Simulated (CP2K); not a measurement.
# IPEA1-xTB run of CH7BSSi (SMILES CB([SiH3])S)

What is the energy difference between two shapes of CH7BSSi at IPEA1-xTB? 

The calculation is run with CP2K 2026.2.

2 further runs of the same task are left out: 2 set aside as unsound or not needed.

**1. The structure to begin with**

The species is CH7BSSi (11 atoms), meant as a singlet with charge 0. As SMILES, `CB([SiH3])S`. The coordinates come from a GFN2-xTB relaxation. This is one conformer, not always the lowest.

Bond lengths: C1–B2 1.580 Å, B2–Si3 1.973 Å, B2–S4 1.781 Å, C1–H5 1.091 Å, C1–H6 1.091 Å, C1–H7 1.089 Å, Si3–H8 1.475 Å, Si3–H9 1.468 Å, Si3–H10 1.470 Å, S4–H11 1.333 Å. Some angles: C1–B2–Si3 121.9°, C1–B2–S4 116.3°, Si3–B2–S4 121.9°, B2–C1–H5 111.1°, B2–C1–H6 110.8°, B2–C1–H7 114.1°, B2–Si3–H8 112.7°, B2–Si3–H9 113.5°, B2–Si3–H10 112.2°, B2–S4–H11 99.8°.

**2. Energy and forces at IPEA1-xTB**

molecule.inp

```
&GLOBAL
 PROJECT_NAME molecule
 RUN_TYPE ENERGY_FORCE
 PRINT_LEVEL MEDIUM
&END GLOBAL

&FORCE_EVAL
 METHOD QUICKSTEP
 &DFT
  &QS
   METHOD XTB
   EPS_DEFAULT 1.0E-10
   &XTB
    GFN_TYPE TBLITE
    &TBLITE
     METHOD IPEA1
    &END TBLITE
    CHECK_ATOMIC_CHARGES F
   &END XTB
  &END QS
  &POISSON
   PERIODIC NONE
   POISSON_SOLVER ANALYTIC
  &END POISSON
  &SCF
   SCF_GUESS ATOMIC
   EPS_SCF 1.0E-07
   MAX_SCF 150
   ADDED_MOS 8
   &DIAGONALIZATION
    ALGORITHM STANDARD
   &END DIAGONALIZATION
   &MIXING
    METHOD DIRECT_P_MIXING
    ALPHA 0.4
   &END MIXING
   &SMEAR ON
    METHOD FERMI_DIRAC
    ELECTRONIC_TEMPERATURE [K] 300
   &END SMEAR
  &END SCF
  &PRINT
   &MOMENTS
    PERIODIC F
    REFERENCE COM
    MAX_MOMENT 1
   &END MOMENTS
   &MO ON
    ENERGIES T
    OCCUPATION_NUMBERS T
    NDIGITS 6
    &EACH
     QS_SCF 0
    &END EACH
    ADD_LAST NUMERIC
   &END MO
   &HIRSHFELD OFF
   &END HIRSHFELD
  &END PRINT
 &END DFT
 &SUBSYS
  &CELL
   ABC 11.3 12.4 12.2
   PERIODIC NONE
  &END CELL
  &COORD
   UNIT bohr
   C     -0.3470482     2.7276496    -1.6231803
   B     -0.5260998    -0.1245141    -0.7551535
   Si     1.1480653    -1.3487731     2.3436761
   S     -2.2991920    -2.1789487    -2.7473405
   H      1.6161505     3.3155245    -1.8426153
   H     -1.1410544     3.9802923    -0.1912970
   H     -1.3145691     3.1307282    -3.3949497
   H      0.2027676    -3.8391865     3.1642141
   H      0.8322354     0.3478419     4.5159541
   H      3.8856360    -1.6763949     1.9976862
   H     -2.0568913    -4.3342191    -1.4669755
  &END COORD
  &TOPOLOGY
   &CENTER_COORDINATES
   &END CENTER_COORDINATES
  &END TOPOLOGY
 &END SUBSYS
 &PRINT
  &FORCES ON
  &END FORCES
 &END PRINT
&END FORCE_EVAL
```

Launch:

```bash
$ OMP_NUM_THREADS=1 cp2k.psmp molecule.inp > molecule.out
```

Output:

```text
CP2K| version string:                                       CP2K version 2026.2
[...]
 GLOBAL| Method name                                                        CP2K
[...]
 GLOBAL| Run type                                                   ENERGY_FORCE
[...]
                             - Atoms:                                         11
[...]
                             - Spherical basis functions:                     42
[...]
 Number of electrons:                                                         24
[...]
  *** SCF run converged in    15 steps ***
[...]
  Fermi energy:                                                -0.33760475987705
[...]
 TB_DIPOLE| Moment [Debye]         -0.53458808      -0.02918613      -0.82530681
 TB_DIPOLE| Derivative [a.u.]       0.00000000       0.00000000       0.00000000
[...]
 ENERGY| Total FORCE_EVAL ( QS ) energy [hartree]            -13.596652692235171
 FORCES| Atomic forces [hartree/bohr]
 FORCES|   Atom     x               y               z               |f|
 FORCES|      1 -4.21713674E-03 -1.90964353E-04 -7.24731558E-03   8.38715046E-03
 FORCES|      2 -1.10905514E-03 -1.43345482E-03 -7.28608402E-05   1.81386458E-03
 FORCES|      3  7.29115909E-03 -1.26509710E-02  1.60482518E-02   2.16968766E-02
 FORCES|      4  2.60477735E-03 -1.30678858E-02  9.17203428E-03   1.61765484E-02
 FORCES|      5  5.99734360E-03  4.18099628E-03 -6.61479077E-04   7.34073666E-03
 FORCES|      6 -1.61283941E-03  5.76568890E-03  4.07680984E-03   7.24325879E-03
 FORCES|      7 -2.19355109E-03  4.06799967E-03 -5.59836265E-03   7.25961101E-03
 FORCES|      8  5.34603507E-03  1.05072392E-02 -2.44178790E-03   1.20392896E-02
 FORCES|      9  3.40074890E-03 -7.74579499E-03 -8.20454722E-03   1.17846098E-02
 FORCES|     10 -1.19676548E-02  1.79470927E-03  3.91133723E-03   1.27178734E-02
 FORCES|     11 -3.53982680E-03  8.77243758E-03 -8.98207990E-03   1.30446845E-02
 FORCES| Sum     1.99059519E-16 -5.03069808E-17 -1.78676518E-16
 FORCES| Total atomic force                                       2.72177851E-16
[...]
```

It took 0.28 s on 1 thread of Arm Neoverse V1, shared host.

**3. The distorted shape at the same level**

mol.inp

```
&GLOBAL
  PROJECT mol
  RUN_TYPE ENERGY_FORCE
  PRINT_LEVEL MEDIUM
&END GLOBAL
&FORCE_EVAL
  METHOD Quickstep
  &DFT
    &QS
      METHOD XTB
      EPS_DEFAULT 1.0E-10
      &XTB
        GFN_TYPE TBLITE
        &TBLITE
          METHOD IPEA1
        &END TBLITE
        CHECK_ATOMIC_CHARGES F
      &END XTB
    &END QS
    &POISSON
      PERIODIC NONE
      POISSON_SOLVER ANALYTIC
    &END POISSON
    &SCF
      SCF_GUESS ATOMIC
      EPS_SCF 1.0E-07
      MAX_SCF 150
      ADDED_MOS 8
      &DIAGONALIZATION
        ALGORITHM STANDARD
      &END DIAGONALIZATION
      &MIXING
        METHOD DIRECT_P_MIXING
        ALPHA 0.4
      &END MIXING
      &SMEAR ON
        METHOD FERMI_DIRAC
        ELECTRONIC_TEMPERATURE [K] 300
      &END SMEAR
    &END SCF
    &PRINT
      &MOMENTS
        PERIODIC F
        REFERENCE COM
        MAX_MOMENT 1
      &END MOMENTS
      &MO ON
        ENERGIES T
        OCCUPATION_NUMBERS T
        NDIGITS 6
        &EACH
          QS_SCF 0
        &END EACH
        ADD_LAST NUMERIC
      &END MO
      &HIRSHFELD OFF
      &END HIRSHFELD
    &END PRINT
  &END DFT
  &SUBSYS
    &CELL
      ABC 11.3 12.5 12.3
      PERIODIC NONE
    &END CELL
    &COORD
      UNIT bohr
      C     -0.2935160     3.1296076    -1.5885208
      B     -0.6996390     0.0067992    -0.8202111
      Si     0.9667442    -1.4036886     2.1333402
      S     -2.3430884    -2.1642315    -2.6505110
      H      1.7916663     3.4951033    -1.7793567
      H     -0.7673649     4.3283251    -0.1405106
      H     -1.4602084     3.3370485    -3.3739851
      H      0.0676465    -3.8556044     3.1796116
      H      0.7347728     0.4934094     4.7012115
      H      3.9427265    -1.9210238     1.5815326
      H     -2.1445821    -4.2478398    -1.4050189
    &END COORD
    &TOPOLOGY
      &CENTER_COORDINATES
      &END CENTER_COORDINATES
    &END TOPOLOGY
  &END SUBSYS
  &PRINT
    &FORCES ON
    &END FORCES
  &END PRINT
&END FORCE_EVAL
```

Launch:

```bash
$ OMP_NUM_THREADS=1 cp2k.psmp -i mol.inp -o mol.out
```

Output:

```text
CP2K| version string:                                       CP2K version 2026.2
[...]
 GLOBAL| Method name                                                        CP2K
[...]
 GLOBAL| Run type                                                   ENERGY_FORCE
[...]
                             - Atoms:                                         11
[...]
                             - Spherical basis functions:                     42
[...]
 Number of electrons:                                                         24
[...]
  *** SCF run converged in    14 steps ***
[...]
  Fermi energy:                                                -0.33772612059249
[...]
 TB_DIPOLE| Moment [Debye]         -0.82904406      -0.35055787      -1.23385465
 TB_DIPOLE| Derivative [a.u.]       0.00000000       0.00000000       0.00000000
[...]
 ENERGY| Total FORCE_EVAL ( QS ) energy [hartree]            -13.544153563279361
 FORCES| Atomic forces [hartree/bohr]
 FORCES|   Atom     x               y               z               |f|
 FORCES|      1  8.61161112E-03 -9.92470827E-02 -6.17476543E-02   1.17204591E-01
 FORCES|      2  2.43801689E-02  6.04669457E-02  1.50552899E-02   6.69126738E-02
 FORCES|      3  4.53898917E-02  4.02847894E-03  6.39911076E-02   7.85578307E-02
 FORCES|      4 -1.83863386E-02  4.24821798E-03 -3.29046379E-02   3.79317809E-02
 FORCES|      5 -2.30633411E-02 -5.29376870E-03 -1.46412542E-02   2.78263906E-02
 FORCES|      6 -2.94536404E-02  4.04027277E-02  4.41989344E-02   6.67341227E-02
 FORCES|      7  2.63545534E-02  1.87504129E-02  2.33755484E-02   3.99068507E-02
 FORCES|      8  6.24323621E-03  1.63644665E-02 -9.07569988E-03   1.97266847E-02
 FORCES|      9  1.02043248E-02 -3.88782087E-02 -5.15717984E-02   6.53857304E-02
 FORCES|     10 -5.24893765E-02  1.12064918E-02  1.41443872E-02   5.55048087E-02
 FORCES|     11  2.20891032E-03 -1.20486814E-02  9.17577733E-03   1.53050612E-02
 FORCES| Sum    -2.99239800E-17 -1.21430643E-16  1.85615412E-16
 FORCES| Total atomic force                                       2.23816726E-16
[...]
```

Run time: 0.28 s. Hardware: 1 thread of Arm Neoverse V1, shared host.

**4. What came out**

Level: IPEA1-xTB.

| quantity | value |
| --- | --- |
| first shape: total energy | -13.59665 Eh |
| first shape: dipole moment (from atomic charges alone) | 0.98 D |
| first shape: HOMO energy | -12.04 eV |
| first shape: LUMO energy | -8.29 eV |
| first shape: HOMO–LUMO gap | 3.75 eV |
| first shape: largest force on an atom | 1.116 eV/Å |
| distorted shape: total energy | -13.54415 Eh |
| distorted shape: dipole moment (from atomic charges alone) | 1.53 D |
| distorted shape: HOMO energy | -11.69 eV |
| distorted shape: LUMO energy | -8.29 eV |
| distorted shape: HOMO–LUMO gap | 3.39 eV |
| distorted shape: largest force on an atom | 6.027 eV/Å |
| energy change with the atoms displaced | 1.429 eV |

**Reading.** With the atoms displaced the energy rises by 1.43 eV (138 kJ/mol). The first shape isn't relaxed at this level, so the change isn't measured from a minimum. The largest force (first shape) is 1.12 eV/Å: the shape isn't a stationary point for this species at this level. The dipole (first shape) comes from point charges on the atoms alone, without atomic dipoles, so it is partial. The dipole (distorted shape) comes from point charges on the atoms alone, without atomic dipoles, so it is partial.
